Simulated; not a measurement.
# LiBC3: candidate structures, part 2 of 4

Which of 2 starting structures gives the lowest energy for LiBC3? Each is relaxed alike.

DFT PBE, scalar-relativistic, plane waves, PAW.

## 5. Probe: one point at the start (candidate B)

input.yaml

```yaml
crystal:
  lattice:
    - [-1.6057648774, 1.6057648774, 3.9165563863]
    - [1.6057648774, -1.6057648774, 3.9165563863]
    - [1.6057648774, 1.6057648774, -3.9165563863]
  atoms:
    - { symbol: Li, position: [0.1336, 0.1336, 0.0] }
    - { symbol: B, position: [0.5204, 0.5204, 0.0] }
    - { symbol: C, position: [0.8827, 0.3827, 0.5] }
    - { symbol: C, position: [0.3827, 0.8827, 0.5] }
    - { symbol: C, position: [0.7515, 0.7515, 0.0] }
basis:
  ecutwfc: 420
kpoints:
  mp_grid: { grid: [8, 8, 8] }
hamiltonian:
  xc: pbe
scf:
  occupations: { method: gaussian, width: 0.1 }
  lower_state_search: "off"
output:
  forces: true
  stress: true
  eigenvalues: true
```

Command:

```console
dft run input.yaml --threads 1 --pin off --max-ram 2560MiB --backend cpu --events-out ev --progress --plain --runs-dir out
```

Output:

```text
Warning: RAYON_NUM_THREADS=1 ignored (pool sized by the plan → 1); use --threads N
Engine: dft, aarch64-unknown-linux-gnu
Pseudopotentials: kind: paw
Pseudopotential: Li, paw, valence charge 3, recommended cutoff 420 eV (normal), Li.paw
Pseudopotential: B, paw, valence charge 3, recommended cutoff 420 eV (normal), B.paw
Pseudopotential: C, paw, valence charge 4, recommended cutoff 420 eV (normal), C.paw
Functional definition: PBE
  parameter kappa = 0.804
  parameter beta = 0.06672455060314922
  exchange = pbe_x(kappa = kappa, mu = beta*pi^2/3)
  correlation = pbe_c(beta = beta)
Crystal: 5 atoms, lattice volume = 40.395 Å³
Basis set: ecut = 420 eV, 793 PW (Γ), exchange–correlation on 64×64×64 points (8 copies of the dense FFT grid, shifted against one another)
Bands: 14, of which v1, the nominal top of the filled ones, is band 9 counted from 1 (8 counted from 0)
Symmetry: 8 space group operations
Space group: I4mm (ITA 107), of the structure as read, at distance tolerance 3.4e-5 Å
k-points: 59 of 512 (time reversal used)
Non-local potential: Li, projectors of the file, l = 0: 3, l = 1: 2, l = 2: 1
Non-local potential: B, projectors of the file, l = 0: 2, l = 1: 2, l = 2: 1
Non-local potential: C, projectors of the file, l = 0: 2, l = 1: 2, l = 2: 1
PAW form: soft (Blöchl's): semilocal exchange-correlation on the pseudo side does not see the compensation charge
PAW one-centre angular grid: Li, 110 points (default); XC on 64 Gauss nodes
PAW one-centre angular grid: B, 110 points (default); XC on 64 Gauss nodes
PAW one-centre angular grid: C, 110 points (default); XC on 64 Gauss nodes
Initial density: superposition of atomic densities (neutral atoms: chi_scale 0, normalization atom), corrected by the library's trained network
Initial wavefunctions: pseudopotential atomic-orbital guess
Functional: x = pbe(κ = 0.804, μ = 0.2195149727645171), c = pbe(β = 0.06672455060314922)
SCF iter   1: F=—  HF=-1105.288486 eV  |F-HF|=—  |Δ(HF+E_count)|=         —  Δρ=8.68e-3  dr2=3.22e-2  ethr=1.77e-3  ⟨swp⟩=4.5  Hψ=3829  notcnv=0
preconditioner: auto → Kerker (q_TF=auto, 2.384 Å⁻¹)  [metal: Δε(μ)=0.080 eV  Ē_g=10.759 eV  σ=0.100 eV  W_gap=0.43  n_scr=10 (ndim 8)  ℏωp=23.4 eV  f_vac=0.000  D(μ)=1.57/eV (n_scr^D=10)]
SCF iter   2: F=—  HF=-1105.283107 eV  |F-HF|=—  |Δ(HF+E_count)|=   5.38e-3  Δρ=4.52e-3  dr2=7.02e-3  ethr=1.79e-4  ⟨swp⟩=1.0  Hψ=1298  notcnv=0
SCF iter   3: F=—  HF=-1105.282238 eV  |F-HF|=—  |Δ(HF+E_count)|=   8.68e-4  Δρ=1.68e-3  dr2=1.29e-3  ethr=3.90e-5  ⟨swp⟩=2.1  Hψ=1215  notcnv=0
SCF iter   4: F=—  HF=-1105.282177 eV  |F-HF|=—  |Δ(HF+E_count)|=   6.06e-5  Δρ=4.59e-4  dr2=1.04e-4  ethr=7.19e-6  ⟨swp⟩=2.2  Hψ=1272  notcnv=0
SCF iter   5: F=—  HF=-1105.282192 eV  |F-HF|=—  |Δ(HF+E_count)|=   1.43e-5  Δρ=1.17e-4  dr2=6.86e-6  ethr=5.79e-7  ⟨swp⟩=2.1  Hψ=1318  notcnv=0
SCF iter   6: F=—  HF=-1105.282199 eV  |F-HF|=—  |Δ(HF+E_count)|=   7.37e-6  Δρ=2.57e-5  dr2=2.65e-7  ethr=3.81e-8  ⟨swp⟩=2.7  Hψ=1379  notcnv=0
SCF iter   7: F=-1105.282199 eV  HF=-1105.282199 eV  |F-HF|=4.59e-9  |Δ(HF+E_count)|=   6.27e-8  Δρ=5.19e-6  dr2=8.31e-9  ethr=5.56e-10  ⟨swp⟩=5.6  Hψ=3006  notcnv=0
SCF 1 converged in 7 iterations: F = -1105.282199 eV  dr2 = 8.31e-9
SCF converged after 7 iterations
Free energy (F): -1105.282199 eV
Harris-Foulkes:  -1105.282199 eV  (|F-HF|=4.59e-9)
Internal energy: -1105.272980 eV  (E = F + TS)
E sigma→0 (E₀):  -1105.277589 eV
Entropy (-TS):   -0.009219 eV (-1.844 meV/atom)
Fermi energy:    9.560597 eV
--- Per-component energies (eV) ---
  E_band       = -52.744655
  E_kinetic    = 310.748917
  E_local      = -331.725720  (includes V_loc(G=0)·N_el)
  E_nonlocal   = 58.531781
  E_hartree    = 81.359690
  E_xc         = -181.121818
  E_vxc        = -222.953904  (∫ρ·V_xc dr)
  E_paw        = -392.982759  (= ΣΔE_a)
  E_vpaw       = -30.065930  (= ΣTr[D̂ρ^β])
  E_aug_tail   = 0.000024  (compensation charges beyond the density's cutoff)
  E_ewald      = -650.083095
  E_smearing   = -0.009219  (= −TS)
  E_closure    = -0.000000  (closes the sum)
  Σ components = -1105.282199   (vs F -1105.282199, Δ=0.00e0)
--- Forces (eV/Å), atoms counted from 1 ---
  atom   1  Li     0.00000000     0.00000000     0.29425269
  atom   2  B     -0.00000000     0.00000000    -3.28776337
  atom   3  C      0.00000000     0.00000000     0.25017791
  atom   4  C     -0.00000000     0.00000000     0.25017791
  atom   5  C      0.00000000    -0.00000000     2.49315750
  max |Σ_I F_I| component: 2.64e-6 eV/Å
--- Stress (GPa, compression-positive) ---
       -3.175774       0.000000      -0.000000
        0.000000      -3.175774       0.000000
       -0.000000       0.000000     -73.539354
  P = ⅓ Tr σ = -26.6303 GPa (-266.303 kbar)
--- Band table (eV; the first three rows and the last of 59) ---
  k-point 0: bands = ["-38.3028", "-8.4576", "-0.7874", "0.9542", "2.8996", "2.8996", "2.9242", "6.9469", "6.9469", "8.6302", "9.0630", "12.7317", "12.7317", "14.7721"]
  k-point 1: bands = ["-38.3015", "-8.1156", "-0.7871", "0.6094", "1.0009", "2.4270", "5.1407", "6.0201", "6.2329", "10.1272", "10.3546", "11.4768", "13.2293", "15.0545"]
  k-point 2: bands = ["-38.2983", "-7.1032", "-1.1018", "-1.0812", "0.8268", "2.5991", "3.6121", "4.1153", "9.0169", "9.9545", "11.7625", "12.9929", "13.8110", "14.2153"]
  k-point 58: bands = ["-38.3025", "-7.9307", "-3.8058", "2.2657", "2.2657", "2.7018", "5.5994", "8.7108", "9.1043", "9.1043", "9.4998", "12.5286", "12.7368", "12.7368"]
```

It took 3.8 s on 1 thread of Arm Neoverse V1, shared host; peak memory 0.35 GiB.

The probe gives pressure -26.6 GPa, largest force 3.29 eV/Å, gap on this mesh none (metal). With stress or forces this large, a rough relaxation on a coarse mesh goes ahead of the careful one.

[end of part 2 of 4]
